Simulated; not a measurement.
# TiSe (P4/nmm): notebook, part 2 of 2

## Step 5: Density of states, PBEsol

input.yaml reads:

```yaml
crystal:
  lattice:
    - [4.178357, 0.0, 0.0]
    - [0.0, 4.178357, 0.0]
    - [0.0, 0.0, 5.984423]
  atoms:
    - { symbol: Se, position: [0.0, 0.5, 0.760556] }
    - { symbol: Se, position: [0.5, 0.0, 0.239444] }
    - { symbol: Ti, position: [0.0, 0.0, 0.0] }
    - { symbol: Ti, position: [0.5, 0.5, 0.0] }
hamiltonian:
  xc: pbesol
  pseudopotentials: { kind: paw }
kpoints:
  mp_grid: { grid: [6, 6, 4] }
scf:
  occupations: { method: fermi_dirac, width: 0.05 }
  n_extra_bands: 10
output:
  forces: true
  stress: true
  eigenvalues: true
  dos: { projected: false, de: 0.05, nscf_kmesh: { grid: [9, 9, 6] } }
```

Potentials or basis: built-in PAW.

Command:

```sh
$ dft run input.yaml --threads 2 --pin off --max-ram 5632MiB --backend cpu --events-out ev --progress --plain --runs-dir out
```

The log of the run:

```text
Warning: RAYON_NUM_THREADS=2 ignored (pool sized by the plan → 2); use --threads N
scf.n_extra_bands = 10 over 28 filled bands (N_el = 56.0): the run solves 38 bands
Engine: dft, x86_64-unknown-linux-gnu
Pseudopotentials: kind: paw
Pseudopotential: Se, paw, valence charge 16, recommended cutoff 420 eV (normal), Se.paw
Pseudopotential: Ti, paw, valence charge 12, recommended cutoff 420 eV (normal), Ti.paw
Functional definition: PBEsol
  exchange = pbesol_x
  correlation = pbesol_c
Crystal: 4 atoms, lattice volume = 104.480 Å³
Basis set: ecut = 420 eV, 1989 PW (Γ), exchange–correlation on 60×60×90 points (8 copies of the dense FFT grid, shifted against one another)
Bands: 38, of which v1, the nominal top of the filled ones, is band 28 counted from 1 (27 counted from 0)
Symmetry: 16 space group operations
Space group: P4/nmm (ITA 129), of the structure as read, at distance tolerance 4.7e-5 Å
k-points: 30 of 144
Non-local potential: Se, projectors of the file, l = 0: 2, l = 1: 2, l = 2: 3, l = 3: 1
Non-local potential: Ti, projectors of the file, l = 0: 3, l = 1: 2, l = 2: 3, l = 3: 1
PAW form: soft (Blöchl's): semilocal exchange-correlation on the pseudo side does not see the compensation charge
PAW frozen core: Se, regenerated for the run's functional, and the local potential with it (the file was generated under x = pbe(κ = 0.804, μ = 0.2195149727645171), c = pbe(β = 0.06672455060314922))
PAW frozen core: Ti, regenerated for the run's functional, and the local potential with it (the file was generated under x = pbe(κ = 0.804, μ = 0.2195149727645171), c = pbe(β = 0.06672455060314922))
PAW one-centre angular grid: Se, 590 points (default); XC on 64 Gauss nodes
PAW one-centre angular grid: Ti, 590 points (default); XC on 64 Gauss nodes
Initial density: superposition of atomic densities (neutral atoms: chi_scale 0, normalization atom), corrected by the library's trained network
Initial wavefunctions: pseudopotential atomic-orbital guess
Functional: x = pbesol(κ = 0.804, μ = 0.12345679012345678), c = pbesol(β = 0.046)
SCF iter   1: F=—  HF=-15799.469768 eV  |F-HF|=—  |Δ(HF+E_count)|=         —  Δρ=6.09e-3  dr2=3.32e-2  ethr=1.77e-3  ⟨swp⟩=5.7  Hψ=4344  notcnv=0  defer=29
preconditioner: auto → LDOS  [metal: Δε(μ)=0.045 eV  Ē_g=7.492 eV  σ=0.050 eV  W_gap=0.22  n_scr=28 (ndim 8)  ℏωp=16.2 eV  f_vac=0.188  D(μ)=3.94/eV (n_scr^D=36)  β→1.0]
SCF iter   2: F=—  HF=-15799.464941 eV  |F-HF|=—  |Δ(HF+E_count)|=   4.83e-3  Δρ=2.74e-3  dr2=5.77e-3  ethr=5.94e-5  ⟨swp⟩=2.0  Hψ=2471  notcnv=0  defer=49
SCF iter   3: F=—  HF=-15799.463065 eV  |F-HF|=—  |Δ(HF+E_count)|=   1.88e-3  Δρ=7.94e-4  dr2=7.60e-4  ethr=1.03e-5  ⟨swp⟩=2.0  Hψ=2182  notcnv=0  defer=49
SCF iter   4: F=—  HF=-15799.462895 eV  |F-HF|=—  |Δ(HF+E_count)|=   1.70e-4  Δρ=2.25e-4  dr2=7.48e-5  ethr=1.36e-6  ⟨swp⟩=2.0  Hψ=1427  notcnv=0  defer=49
SCF iter   5: F=—  HF=-15799.462800 eV  |F-HF|=—  |Δ(HF+E_count)|=   9.52e-5  Δρ=4.62e-5  dr2=2.81e-6  ethr=1.34e-7  ⟨swp⟩=3.0  Hψ=2079  notcnv=0  defer=49
SCF iter   6: F=—  HF=-15799.462800 eV  |F-HF|=—  |Δ(HF+E_count)|=   9.90e-8  Δρ=1.10e-5  dr2=1.30e-7  ethr=5.02e-9  ⟨swp⟩=2.0  Hψ=1876  notcnv=0  defer=49
SCF iter   7: F=-15799.462800 eV  HF=-15799.462800 eV  |F-HF|=1.47e-8  |Δ(HF+E_count)|=   3.48e-8  Δρ=4.26e-6  dr2=1.58e-8  ethr=1.79e-10  ⟨swp⟩=9.0  Hψ=4230  notcnv=0
SCF 1 converged in 7 iterations: F = -15799.462800 eV  dr2 = 1.58e-8
NSCF: frozen V_eff on 60 k-points
SCF converged after 7 iterations
Free energy (F): -15799.462800 eV
Harris-Foulkes:  -15799.462800 eV  (|F-HF|=1.47e-8)
Internal energy: -15799.430231 eV  (E = F + TS)
E sigma→0 (E₀):  -15799.446515 eV
Entropy (-TS):   -0.032569 eV (-8.142 meV/atom)
Fermi energy:    7.854434 eV
--- Per-component energies (eV) ---
  E_band       = -1256.660916
  E_kinetic    = 783.187856
  E_local      = -8457.146753  (includes V_loc(G=0)·N_el)
  E_nonlocal   = -1164.297253
  E_hartree    = 3963.625410
  E_xc         = -399.760066
  E_vxc        = -438.808674  (∫ρ·V_xc dr)
  E_paw        = -5781.881601  (= ΣΔE_a)
  E_vpaw       = 93.150858  (= ΣTr[D̂ρ^β])
  E_aug_tail   = -0.000955  (compensation charges beyond the density's cutoff)
  E_ewald      = -4745.452538
  E_core_change = 2.295669  (= ΣΔE_core)
  E_smearing   = -0.032569  (= −TS)
  E_closure    = -0.000000  (closes the sum)
  Σ components = -15799.462800   (vs F -15799.462800, Δ=0.00e0)
--- Forces (eV/Å), atoms counted from 1 ---
  atom   1  Se     0.00000000     0.00000000     0.29818154
  atom   2  Se     0.00000000     0.00000000    -0.29818154
  atom   3  Ti     0.00000000     0.00000000     0.00000000
  atom   4  Ti     0.00000000     0.00000000     0.00000000
  max |Σ_I F_I| component: 5.55e-17 eV/Å
--- Stress (GPa, compression-positive) ---
       -3.255897       0.000000       0.000000
        0.000000      -3.255897       0.000000
        0.000000       0.000000      -1.984244
  P = ⅓ Tr σ = -2.8320 GPa (-28.320 kbar)
--- Band table (eV; the first three rows and the last of 30) ---
  k-point 0: bands = ["-49.1218", "-49.0503", "-40.3683", "-40.3683", "-40.3679", "-40.3679", "-40.3650", "-40.3649", "-40.3616", "-40.3604", "-40.3488", "-40.3487", "-25.6860", "-25.5979", "-25.5592", "-25.5592", "-25.2715", "-25.2715", "-6.2248", "-5.5926", "2.8007", "3.9368", "4.0156", "4.0156", "4.4900", "4.4900", "6.5079", "8.5521", "8.6418", "8.8890", "9.1639", "9.5887", "9.5887", "9.9749", "10.9177", "10.9177", "11.0227", "12.9122"]
  k-point 1: bands = ["-49.1218", "-49.0503", "-40.3683", "-40.3683", "-40.3679", "-40.3679", "-40.3649", "-40.3649", "-40.3616", "-40.3604", "-40.3488", "-40.3487", "-25.6860", "-25.5980", "-25.5592", "-25.5592", "-25.2715", "-25.2715", "-6.1668", "-5.6578", "2.9140", "3.7131", "3.9362", "3.9362", "4.5846", "4.5846", "6.5091", "8.4174", "8.6161", "8.9757", "9.6208", "9.6208", "9.9722", "10.0307", "10.8021", "10.8021", "11.0227", "12.5142"]
  k-point 2: bands = ["-49.1218", "-49.0503", "-40.3683", "-40.3683", "-40.3680", "-40.3680", "-40.3649", "-40.3649", "-40.3616", "-40.3604", "-40.3488", "-40.3487", "-25.6860", "-25.5980", "-25.5592", "-25.5592", "-25.2715", "-25.2715", "-6.0880", "-5.7437", "3.1812", "3.3407", "3.8751", "3.8751", "4.6609", "4.6609", "6.5102", "8.3331", "8.6846", "9.1604", "9.6604", "9.6604", "9.9689", "10.6824", "10.6824", "11.0227", "11.1044", "11.6815"]
  k-point 29: bands = ["-49.0854", "-49.0854", "-40.3680", "-40.3680", "-40.3670", "-40.3670", "-40.3648", "-40.3648", "-40.3612", "-40.3612", "-40.3488", "-40.3488", "-25.6381", "-25.6381", "-25.6194", "-25.6194", "-25.2393", "-25.2393", "-5.5464", "-5.5464", "2.8718", "2.8718", "4.0218", "4.0218", "4.6984", "4.6984", "7.1244", "7.1244", "7.4630", "7.4630", "8.8540", "8.8540", "9.2821", "9.2821", "10.7330", "10.7330", "13.8316", "13.8316"]
```

Run time: 12 s. Hardware: 2 threads of Intel Xeon at 2.50GHz (Skylake/Cascade Lake), shared host; peak memory 0.46 GiB.

Results:

| Property | Result |
| --- | --- |
| Free energy | -15799.4628 eV |
| Pressure | -2.8 GPa |
| Largest force | 0.298 eV/Å |
| Band gap on the k mesh | none (metal or under the smearing width) |
| Density of states at the Fermi level | 4.20 states/eV per cell |

Forces on the atoms (eV/Å):
```
Se   0.000  0.000  0.298
Se   0.000  0.000 -0.298
Ti   0.000  0.000  0.000
Ti   0.000  0.000  0.000
```

Stress tensor (GPa, compression positive):
```
-3.26  0.00  0.00
 0.00 -3.26  0.00
 0.00  0.00 -1.98
```

States per cell in windows of 1 eV (zero at the Fermi level; states under -8 eV left out):
```csv
from (eV),total
-8.0,0.00
-7.0,0.00
-6.0,0.91
-5.0,3.59
-4.0,7.51
-3.0,0.00
-2.0,0.44
-1.0,3.81
0.0,5.11
1.0,4.13
2.0,6.56
3.0,0.83
4.0,1.51
5.0,1.59
6.0,0.01
7.0,0.00
```

Caveat: this functional lacks dispersion, which binds the layers, so the pressure and a relaxed spacing across them are unreliable; the PAW data sets come from PBE, with cores solved anew for the run's functional, which leaves a small shift of forces and pressure.

## Step 6: Overview

| task | spin | k mesh | points for each segment of the path | atoms under strain | gap on the mesh (eV) | pressure (GPa) | largest force (eV/Å) |
| --- | --- | --- | --- | --- | --- | --- | --- |
| band structure | SOC, no magnetisation | 7 × 7 × 5 | 14 | - | none | -2.8 | 0.34 |
| phonons | off | 6 × 6 × 4 | - | - | none | - | - |
| elastic constants | off | 6 × 6 × 4 | - | relaxed | none | -1.6 | - |
| density of states | off | 6 × 6 × 4 | - | - | none | -2.8 | 0.30 |

Alike in all rows: level PBEsol; potentials or basis built-in PAW; cell as given; cutoff (eV) 420; smearing fermi-dirac 0.05 eV.

Every run on the cell as given and a fine mesh finds a metal.

Caveats: this functional lacks dispersion, which binds the layers, so the pressure and a relaxed spacing across them are unreliable; the PAW data sets come from PBE, with cores solved anew for the run's functional, which leaves a small shift of forces and pressure; the elastic tensor has a negative eigenvalue, so either the cell is unstable as it stands or the mesh is too thin (some runs).

Total energies depend on the potentials used, so only differences within one code and one set of settings carry meaning.
